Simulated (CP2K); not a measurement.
# GFN2-xTB run of C3H9NSi (SMILES C=C[SiH](C)N), part 2 of 2

CP2K 2026.2. The steps go on from the part before.

## Step 3: The doublet anion, same level

File molecule.inp:

```
&GLOBAL
    PROJECT_NAME molecule
    RUN_TYPE ENERGY
    PRINT_LEVEL MEDIUM
&END

&FORCE_EVAL
    METHOD QS
    &DFT
        CHARGE -1
        MULTIPLICITY 2
        UNRESTRICTED_KOHN_SHAM T
        &QS
            METHOD XTB
            EPS_DEFAULT 1.0E-10
            &XTB
                GFN_TYPE TBLITE
                &TBLITE
                    METHOD GFN2
                &END
                CHECK_ATOMIC_CHARGES F
            &END
        &END
        &POISSON
            PERIODIC NONE
            POISSON_SOLVER ANALYTIC
        &END
        &SCF
            SCF_GUESS ATOMIC
            EPS_SCF 1.0E-06
            MAX_SCF 150
            ADDED_MOS 8
            &DIAGONALIZATION
                ALGORITHM STANDARD
            &END
            &MIXING
                METHOD DIRECT_P_MIXING
                ALPHA 0.4
            &END
            &SMEAR ON
                METHOD FERMI_DIRAC
                ELECTRONIC_TEMPERATURE [K] 300
            &END
        &END
        &PRINT
            &MOMENTS
                PERIODIC F
                REFERENCE COM
                MAX_MOMENT 1
            &END
            &MO ON
                ENERGIES T
                OCCUPATION_NUMBERS T
                NDIGITS 6
                &EACH
                    QS_SCF 0
                &END
                ADD_LAST NUMERIC
            &END
            &HIRSHFELD OFF
            &END
        &END
    &END
    &SUBSYS
        &CELL
            ABC [angstrom] 21.3 20.6 19.3
            PERIODIC NONE
        &END
        &COORD
            UNIT bohr
            C     -3.7429805     1.6062672     0.7976534
            C     -2.4982179     0.4705418    -0.9955077
            Si     0.8422509    -0.1887836    -0.9386270
            C      1.8143261    -3.1363784     0.7381270
            N      2.3785983     2.3054659     0.4217869
            H     -5.8519149     2.0186054     0.5389499
            H     -2.9224615     2.4267863     2.4995407
            H     -3.3608779    -0.1872719    -2.6892692
            H      1.8880254    -0.2158067    -3.4445928
            H      0.7866930    -4.7783615    -0.1294462
            H      1.0079799    -3.1165363     2.7491736
            H      3.7507284    -3.4823873     0.7976534
            H      1.6705179     3.9790073    -0.4291568
            H      4.2125775     2.2434829     0.1383280
        &END
        &TOPOLOGY
            &CENTER_COORDINATES
            &END
        &END
    &END
&END
```

Launch:

```sh
$ OMP_NUM_THREADS=1 cp2k.psmp -i molecule.inp -o molecule.out
```

The program printed:

```text
CP2K| version string:                                       CP2K version 2026.2
 CP2K| Input file name                                              molecule.inp

 GLOBAL| Basis set file name                                           BASIS_SET
 GLOBAL| Potential file name                                           POTENTIAL
 GLOBAL| Coordinate file name                                      __STD_INPUT__
 GLOBAL| Method name                                                        CP2K
 GLOBAL| Project name                                                   molecule
 GLOBAL| Run type                                                         ENERGY
 GLOBAL| FFT library                                                       FFTW3
 GLOBAL| Diagonalization library                                       ScaLAPACK
 GLOBAL| Global print level                                               MEDIUM
 GLOBAL| Total number of message passing processes                             1
 GLOBAL| Number of threads for this process                                    1
 GLOBAL| CPU model name                                                  UNKNOWN

 CELL| Volume [angstrom^3]:                                          8468.454000
 CELL| Vector a [angstrom]:      21.300     0.000     0.000   |a| =    21.300000
 CELL| Vector b [angstrom]:       0.000    20.600     0.000   |b| =    20.600000
 CELL| Vector c [angstrom]:       0.000     0.000    19.300   |c| =    19.300000
 CELL| Angle (b,c), alpha [degree]:                                    90.000000
 CELL| Angle (a,c), beta  [degree]:                                    90.000000
 CELL| Angle (a,b), gamma [degree]:                                    90.000000
 CELL| Numerically orthorhombic:                                             YES
 CELL| Periodicity                                                          NONE

 GENERATE|  Preliminary Number of Bonds generated:                             0
 GENERATE|  Achieved consistency in connectivity generation.

                  #####   #####        #     #   #     #       #
                 #     # #     #      #    ##### #     #   # #####  ####
                 #     # #           #       #   ###   #       #   #    #
                 #     #  #####     #        #   #  #  #   #   #   ######
                 #   # #       #   #         #   #   # #   #   #   #
                 #    #  #     #  #          #   #  #  # # #   #    #   #
                  #### #  #####  #           #   ###   ##  #   #     ###

                                   GFN2-xTB
                                 Version 0.0

 xTB| Parameter file                                             xTB1_parameters
 xTB| Basis expansion STO-NG                                                   6
 xTB| Basis expansion STO-NG for Hydrogen                                      4
 xTB| Repulsive pair potential accuracy                               0.1000E-09
 xTB| Repulsive enhancement factor                                      0.000000
 xTB| Halogen interaction potential                                            T
 xTB| Halogen interaction potential cutoff radius                         20.000
 xTB| Nonbonded interactions                                                   F
 xTB| vdW potential type:                                              DFTD3(BJ)
 xTB| D3 Dispersion: Parameter                                         dftd3.dat
 xTB| Huckel constants ks kp kd                        1.850     2.250     2.000
 xTB| Huckel constants ksp k2sh                                  2.080     2.850
 xTB| Mataga-Nishimoto exponent                                            2.000
 xTB| Repulsion potential exponent                                         1.500
 xTB| Coordination number scaling kcn(s) kcn(p) kc     0.006    -0.003    -0.005
 xTB| Electronegativity scaling                                           -0.007
 xTB| Halogen potential scaling kxr kx2                          1.300     0.440
 xTB| SCC mixer:                                                       AUTO
 xTB| tblite accuracy:                                                 1.000E+00
 xTB| tblite SCC mixer damping:                                            0.400
 xTB| tblite SCC mixer iterations:                                           250
 xTB| tblite SCC mixer memory:                                               250
 xTB| tblite SCC mixer solver:                                         GVD
 xTB| tblite SCC mixer omega0:                                         1.000E-02
 xTB| tblite SCC mixer min weight:                                     1.000E+00
 xTB| tblite SCC mixer max weight:                                     1.000E+05
 xTB| tblite SCC mixer weight factor:                                  1.000E-02

 ATOMIC KIND INFORMATION

  1. Atomic kind: C                                     Number of atoms:       3

     Orbital Basis Set                                                 C _STO-4G

       Number of orbital shell sets:                                           2
       Number of orbital shells:                                               2
       Number of primitive Cartesian functions:                                8
       Number of Cartesian basis functions:                                    4
       Number of spherical basis functions:                                    4
       Norm type:                                                              3

     AE Potential information for                                         Carbon
       Gaussian exponent of the core charge distribution:               3.373250
       Electronic configuration (s p d ...):                       2   2   0   0

[... 119 lines left out ...]
 Number of orbital functions:                                                 34
 Number of independent orbital functions:                                     34

 SCF WAVEFUNCTION OPTIMIZATION

  Step     Update method      Time    Convergence         Total energy    Change
  ------------------------------------------------------------------------------
     1 TBLite/Diag 0.40E+00    0.0     0.78707718        -8.6356967728 -8.64E+00
     2 TBLite/Diag 0.40E+00    0.0     0.86280118       -11.7871102093 -3.15E+00
     3 TBLite/Diag 0.40E+00    0.0     0.65073800       -15.2479526130 -3.46E+00
     4 TBLite/Diag 0.40E+00    0.0     0.10015727       -15.5837004090 -3.36E-01
     5 TBLite/Diag 0.40E+00    0.0     0.04394921       -15.6392191431 -5.55E-02
     6 TBLite/Diag 0.40E+00    0.0     0.01644786       -15.6575370064 -1.83E-02
     7 TBLite/Diag 0.40E+00    0.0     0.05437078       -15.6923791103 -3.48E-02
     8 TBLite/Diag 0.40E+00    0.0     0.02246944       -15.7002418121 -7.86E-03
     9 TBLite/Diag 0.40E+00    0.0     0.00798420       -15.7014502210 -1.21E-03
    10 TBLite/Diag 0.40E+00    0.0     0.00873593       -15.7020752652 -6.25E-04
    11 TBLite/Diag 0.40E+00    0.0     0.00259216       -15.7020962740 -2.10E-05
    12 TBLite/Diag 0.40E+00    0.0     0.00104456       -15.7020992219 -2.95E-06
    13 TBLite/Diag 0.40E+00    0.0     0.00088676       -15.7020908495  8.37E-06
    14 TBLite/Diag 0.40E+00    0.0     0.00148761       -15.7021001216 -9.27E-06
    15 TBLite/Diag 0.40E+00    0.0     0.00006941       -15.7021001061  1.55E-08
    16 TBLite/Diag 0.40E+00    0.0     0.00008836       -15.7021001407 -3.45E-08
    17 TBLite/Diag 0.40E+00    0.0     0.00000923       -15.7021001408 -1.82E-10
    18 TBLite/Diag 0.40E+00    0.0     0.00000914       -15.7021001409 -1.10E-10
    19 TBLite/Diag 0.40E+00    0.0     0.00000265       -15.7021001410 -2.53E-11
    20 TBLite/Diag 0.40E+00    0.0     0.00000080       -15.7021001410  5.19E-12

  *** SCF run converged in    20 steps ***

  Core Hamiltonian energy:                                    -16.11426884423796
  Repulsive potential energy:                                   0.25952357048703
  Electrostatic energy:                                         0.16759813940257
  Self-consistent dispersion energy:                           -0.01035865983376
  Non-self consistent dispersion energy:                        0.00002466542528
  Correction for halogen bonding:                               0.00000000000000
  Electronic entropic energy:                                  -0.00000594910858
  Fermi energy:                                                 0.02246287255747

  Total energy:                                               -15.70210014096183
  Total energy (extrapolated to T->0):                        -15.70209716640754

 MULLIKEN POPULATION ANALYSIS

 # Atom  Element  Kind  Atomic population (alpha,beta)   Net charge  Spin moment
      1   C          1           2.348162     1.809527    -0.157689     0.538635
      2   C          1           2.213492     2.000053    -0.213545     0.213439
      4   C          1           2.096354     2.074351    -0.170706     0.022003
[... 10 lines of this table left out ...]
     14   H          4           0.453090     0.453333     0.093577    -0.000243
 # Total charge and spin        15.999651    15.000349    -1.000000

 TB_DIPOLE| Dipole type                                             non-periodic
 TB_DIPOLE| Ref. Point [Bohr]      21.00250437      20.01457922      18.42377135
 TB_DIPOLE| Moment [a.u.]           1.26344093      -0.14123213      -0.29779784
 TB_DIPOLE| Moment [Debye]          3.21134622      -0.35897625      -0.75692653
 TB_DIPOLE| Derivative [a.u.]       0.00000000       0.00000000       0.00000000

 MO| ALPHA EIGENVALUES AND OCCUPATION NUMBERS
 MO|
 MO|  Index      Eigenvalue [a.u.]        Eigenvalue [eV]             Occupation
 MO|      1              -0.516624             -14.058059               1.000000
 MO|      2              -0.402144             -10.942890               1.000000
 MO|      3              -0.382940             -10.420331               1.000000
[... 30 lines of this table left out ...]
 MO|     34               1.011298              27.518827               0.000000
 MO| Sum:                                                              15.999651
 MO| E(Fermi):            0.022463 a.u.          0.611246 eV

 MO| BETA EIGENVALUES AND OCCUPATION NUMBERS
 MO|
 MO|  Index      Eigenvalue [a.u.]        Eigenvalue [eV]             Occupation
 MO|      1              -0.511607             -13.921528               1.000000
 MO|      2              -0.401882             -10.935775               1.000000
 MO|      3              -0.381172             -10.372209               1.000000
[... 19 lines of this table left out ...]
 MO|     23               0.301493               8.204055               0.000000
 MO| Sum:                                                              15.000349
 MO| E(Fermi):            0.022463 a.u.          0.611246 eV

 ENERGY| Total FORCE_EVAL ( QS ) energy [hartree]            -15.702100140961829

 MEMORY| Estimated peak process memory [MiB]                                 140

 -------------------------------------------------------------------------------
 ----                             MULTIGRID INFO                            ----
 -------------------------------------------------------------------------------
 total grid count     :           930              cutoff [a.u.]            1.00

 -------------------------------------------------------------------------------
 -                                                                             -
 -                                T I M I N G                                  -
 -                                                                             -
 -------------------------------------------------------------------------------
 SUBROUTINE                       CALLS  ASD         SELF TIME        TOTAL TIME
                                MAXIMUM       AVERAGE  MAXIMUM  AVERAGE  MAXIMUM
 CP2K                                 1  1.0    0.003    0.003    0.133    0.133
 qs_energies                          1  2.0    0.000    0.000    0.122    0.122
 scf_env_do_scf                       1  3.0    0.000    0.000    0.116    0.116
 scf_env_do_scf_inner_loop           20  4.0    0.016    0.016    0.116    0.116
 qs_scf_new_mos                      20  5.0    0.000    0.000    0.069    0.069
 calculate_dm_sparse                 42  6.0    0.000    0.000    0.036    0.036
 cp_dbcsr_plus_fm_fm_t               42  7.0    0.000    0.000    0.036    0.036
 dbcsr_multiply_generic              42  8.0    0.001    0.001    0.027    0.027
 qs_ks_update_qs_env                 20  5.0    0.000    0.000    0.025    0.025
 rebuild_ks_matrix                   20  6.0    0.000    0.000    0.024    0.024
 build_tblite_ks_matrix              20  7.0    0.022    0.022    0.024    0.024
 copy_dbcsr_to_fm                    80  6.5    0.001    0.001    0.017    0.017
 dbcsr_complete_redistribute        163  8.2    0.009    0.009    0.014    0.014
 make_m2s                            84  9.0    0.001    0.001    0.013    0.013
 qs_diis_b_step                      19  6.0    0.000    0.000    0.012    0.012
 -------------------------------------------------------------------------------

 -------------------------------------------------------------------------------
```

Wall time 0.5 s (1 thread of Arm Neoverse N1, shared host); peak memory 0.14 GiB.

## Step 4: Results

What follows sums up all 2 parts.

At GFN2-xTB:

```
                                                  quantity         value
                             singlet C3H9NSi: total energy  -15.60051 Eh
singlet C3H9NSi: dipole moment (from atomic charges alone)        0.92 D
                              singlet C3H9NSi: HOMO energy     -10.33 eV
                              singlet C3H9NSi: LUMO energy      -6.01 eV
                            singlet C3H9NSi: HOMO–LUMO gap       4.32 eV
                               doublet anion: total energy  -15.70210 Eh
         doublet anion: HOMO energy (highest over α and β)       0.41 eV
          doublet anion: LUMO energy (lowest over α and β)       0.82 eV
         vertical electron affinity (to the doublet anion)      2.764 eV
```

**Reading.** At fixed nuclei the extra electron is bound by 2.76 eV (267 kJ/mol). A minimal valence basis can't be trusted even for the sign of an electron affinity. No empirical shift is applied, and without it xTB methods put this difference several eV too high. The dipole (singlet C3H9NSi) comes from point charges on the atoms alone, without atomic dipoles, so it is partial. 
